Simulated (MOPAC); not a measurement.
# CH4FO2Si (SMILES CO[Si](O)F) at MNDO

Aim: the vertical ionisation energy of CH4FO2Si at MNDO, from 2 runs. 

The calculation is run with MOPAC 23.2.5.

13 further runs of the same task are left out: 13 set aside as unsound or not needed.

### Step 1. Starting point

The species is CH4FO2Si (9 atoms), meant as a doublet with charge 0. As SMILES, `CO[Si](O)F`. Geometry: optimised at MNDO. This is one conformer, not always the lowest.

Bond lengths: C1–O2 1.368 Å, O2–Si3 1.651 Å, Si3–O4 1.642 Å, Si3–F5 1.585 Å, C1–H6 1.118 Å, C1–H7 1.122 Å, C1–H8 1.121 Å, O4–H9 0.931 Å. Some angles: C1–O2–Si3 133.8°, O2–Si3–O4 108.8°, O2–Si3–F5 110.2°, O4–Si3–F5 107.7°, O2–C1–H6 109.4°, O2–C1–H7 112.1°, O2–C1–H8 112.1°, Si3–O4–H9 123.9°, H6–C1–H7 107.7°, H6–C1–H8 107.9°.

### Step 2. The harmonic vibrations at MNDO

input.mop

```
UHF FORCE CHARGE=0 THERMO DOUBLET MNDO THREADS=1 AUX(PRECISION=6)
CH4FO2Si, MNDO
CO[Si](O)F
C -1.484263 1 -0.175695 1 0.239903 1
O -0.176721 1 -0.419500 1 -0.080790 1
Si 1.247942 1 0.334927 1 0.276122 1
O 2.409590 1 -0.217700 1 -0.745105 1
F 1.111188 1 1.897694 1 0.048117 1
H -2.115763 1 -1.036226 1 -0.094037 1
H -1.631624 1 -0.052450 1 1.344956 1
H -1.873873 1 0.750221 1 -0.256546 1
H 2.408071 1 -1.069074 1 -1.122133 1
```

Run with:

```sh
$ mopac input.mop
```

input.out:

```text
MOPAC v23.2.5
MNDO CALCULATION RESULTS
[...]
           Empirical Formula: C H4 O2 Si F  =     9 atoms
      MOLECULAR POINT GROUP   :   C1
[...]
 DIPOLE           X         Y         Z       TOTAL
 POINT-CHG.    -0.294     0.264     3.522     3.545
 HYBRID        -0.372    -0.943    -1.170     1.548
 SUM           -0.666    -0.679     2.352     2.537
          GRADIENT NORM =   0.18968
[...]
          ZERO POINT ENERGY      39.291 KCAL/MOL
[...]
 FREQUENCY            46.92         C 1 -- H 7         +23.0% (999.0%)     44.7%
[...]
 FREQUENCY            95.61         C 1 -- H 6         +31.4% (616.2%)      1.5%
[...]
 FREQUENCY          3184.08         C 1 -- H 7         +62.8% ( 81.8%)     98.9%
[...]
 FREQUENCY          3202.82         C 1 -- H 6         +47.9% ( 71.4%)     98.6%
[...]
 FREQUENCY          3277.76         C 1 -- H 6         +50.7% ( 69.1%)     98.1%
[...]
 FREQUENCY          4132.17         O 4 -- H 9         +99.6% (100.0%)     99.9%
[...]
   TEMP. (K)   PARTITION FUNCTION   H.O.F.    ENTHALPY  HEAT CAPACITY ENTROPY
                                   KCAL/MOL   CAL/MOLE    CAL/K/MOL  CAL/K/MOL
 298.00  VIB.     0.8231D+02                  2619.4782    15.0673    17.5548
         ROT.     0.1275D+06                   888.2803     2.9808    26.3425
         INT.     0.1050D+08                  3507.7585    18.0481    43.8973
         TRA.     0.8970D+27                  1480.4672     4.9680    39.5668
         TOT.                     -218.204    4988.2257    23.0161    83.4641
 200.00  VIB.     0.1782D+02                  1306.3036    11.7275    12.2553
         ROT.     0.7012D+05                   596.1613     2.9808    25.1539
[...]
           FORCE CONSTANT IN CARTESIAN COORDINATES (Millidynes/A)
    ATOM   CHEMICAL       X               Y               Z
   NUMBER   SYMBOL  FORCE CONSTANT  FORCE CONSTANT  FORCE CONSTANT
      1       C       11.758488        8.881432        8.606511
      2       O       12.842568        3.522960        0.992179
      3      Si        7.905656        7.561011        4.848494
      4       O        5.064596        9.862361        0.935390
      5       F        0.733202        3.609538        3.357197
      6       H        1.586438        5.151145        0.778933
      7       H        1.716974        2.308771        3.376854
      8       H        1.716271        1.253816        4.464320
      9       H        1.165036        8.509073        0.398104
[...]
 * JOB ENDED NORMALLY *
[...]
```

It took 0.2 s on 1 thread of Arm Neoverse N1, shared host.

### Step 3. The singlet cation: a single-point energy at MNDO

job.mop

```
CHARGE=1 1SCF DISP MNDO AUX(PRECISION=6) THREADS=1
CH4FO2Si, MNDO

C -1.484263 1 -0.175695 1 0.239903 1
O -0.176721 1 -0.419500 1 -0.080790 1
Si 1.247942 1 0.334927 1 0.276122 1
O 2.409590 1 -0.217700 1 -0.745105 1
F 1.111188 1 1.897694 1 0.048117 1
H -2.115763 1 -1.036226 1 -0.094037 1
H -1.631624 1 -0.052450 1 1.344956 1
H -1.873873 1 0.750221 1 -0.256546 1
H 2.408071 1 -1.069074 1 -1.122133 1
```

Run with:

```sh
$ mopac job.mop
```

job.out:

```text
MOPAC v23.2.5
MNDO CALCULATION RESULTS
[...]
           Empirical Formula: C H4 O2 Si F  =     9 atoms
      MOLECULAR POINT GROUP   :   C1
[...]
     SCF FIELD WAS ACHIEVED
[...]
                              SUM =        -14.80236 KCAL/MOL = FINAL HEAT OF FORMATION
          TOTAL ENERGY            =      -1391.16056 EV
          ELECTRONIC ENERGY       =      -3665.65101 EV
          CORE-CORE REPULSION     =       2274.49045 EV
          COSMO AREA              =        117.84 SQUARE ANGSTROMS
          COSMO VOLUME            =        105.53 CUBIC ANGSTROMS
          IONIZATION POTENTIAL    =         16.975066 EV
          HOMO LUMO ENERGIES (EV) =        -16.975 -8.491
          NO. OF FILLED LEVELS    =         15
          MOLECULAR WEIGHT        =         95.1253         POINT GROUP:  C1
[...]
                             CARTESIAN COORDINATES
   1    C       -1.484263000    -0.175695000     0.239903000
   2    O       -0.176721000    -0.419500000    -0.080790000
   3   Si        1.247942000     0.334927000     0.276122000
   4    O        2.409590000    -0.217700000    -0.745105000
   5    F        1.111188000     1.897694000     0.048117000
   6    H       -2.115763000    -1.036226000    -0.094037000
   7    H       -1.631624000    -0.052450000     1.344956000
   8    H       -1.873873000     0.750221000    -0.256546000
   9    H        2.408071000    -1.069074000    -1.122133000
           Empirical Formula: C H4 O2 Si F  =     9 atoms
      MOLECULAR POINT GROUP   :   C1
[...]
              NET ATOMIC CHARGES AND DIPOLE CONTRIBUTIONS
  ATOM NO.   TYPE          CHARGE      No. of ELECS.   s-Pop       p-Pop
    1          C           0.216880        3.7831     1.22249     2.56063
    2          O          -0.563987        6.5640     1.78532     4.77866
    3         Si           1.914320        2.0857     0.79966     1.28602
    4          O          -0.520454        6.5205     1.78145     4.73900
    5          F          -0.415318        7.4153     1.86100     5.55432
    6          H           0.064227        0.9358     0.93577
    7          H          -0.001270        1.0013     1.00127
    8          H           0.029372        0.9706     0.97063
    9          H           0.276229        0.7238     0.72377
 DIPOLE           X         Y         Z       TOTAL
 POINT-CHG.     0.879    -2.443     3.303     4.201
 HYBRID        -0.013    -0.305     0.753     0.813
 SUM            0.866    -2.748     4.056     4.975
[...]
 * JOB ENDED NORMALLY *
[...]
```

Wall time 0.04 s (1 thread of Arm Neoverse N1, shared host).

### Step 4. Results

Level: MNDO.

| quantity | value |
| --- | --- |
| run 2, MNDO: heat of formation | -218.2 kcal/mol |
| run 2, MNDO: lowest harmonic wavenumber | 47 cm⁻¹ |
| run 2, MNDO: highest harmonic wavenumber | 4132 cm⁻¹ |
| run 2, MNDO: zero-point energy | 164.4 kJ/mol |
| singlet cation: total energy | -51.12421 Eh |
| singlet cation: HOMO energy | -16.98 eV |
| singlet cation: LUMO energy | -8.49 eV |
| singlet cation: HOMO–LUMO gap | 8.48 eV |
| singlet cation: heat of formation | -14.8 kcal/mol |
| vertical ionisation energy (to the singlet cation) | 8.820 eV |

In words: Removing an electron at fixed nuclei costs 8.82 eV (851 kJ/mol). Only the singlet of the ionised species was computed; a triplet could lie lower. All 21 modes (run 2, MNDO) are real, so the shape is a minimum at this level.
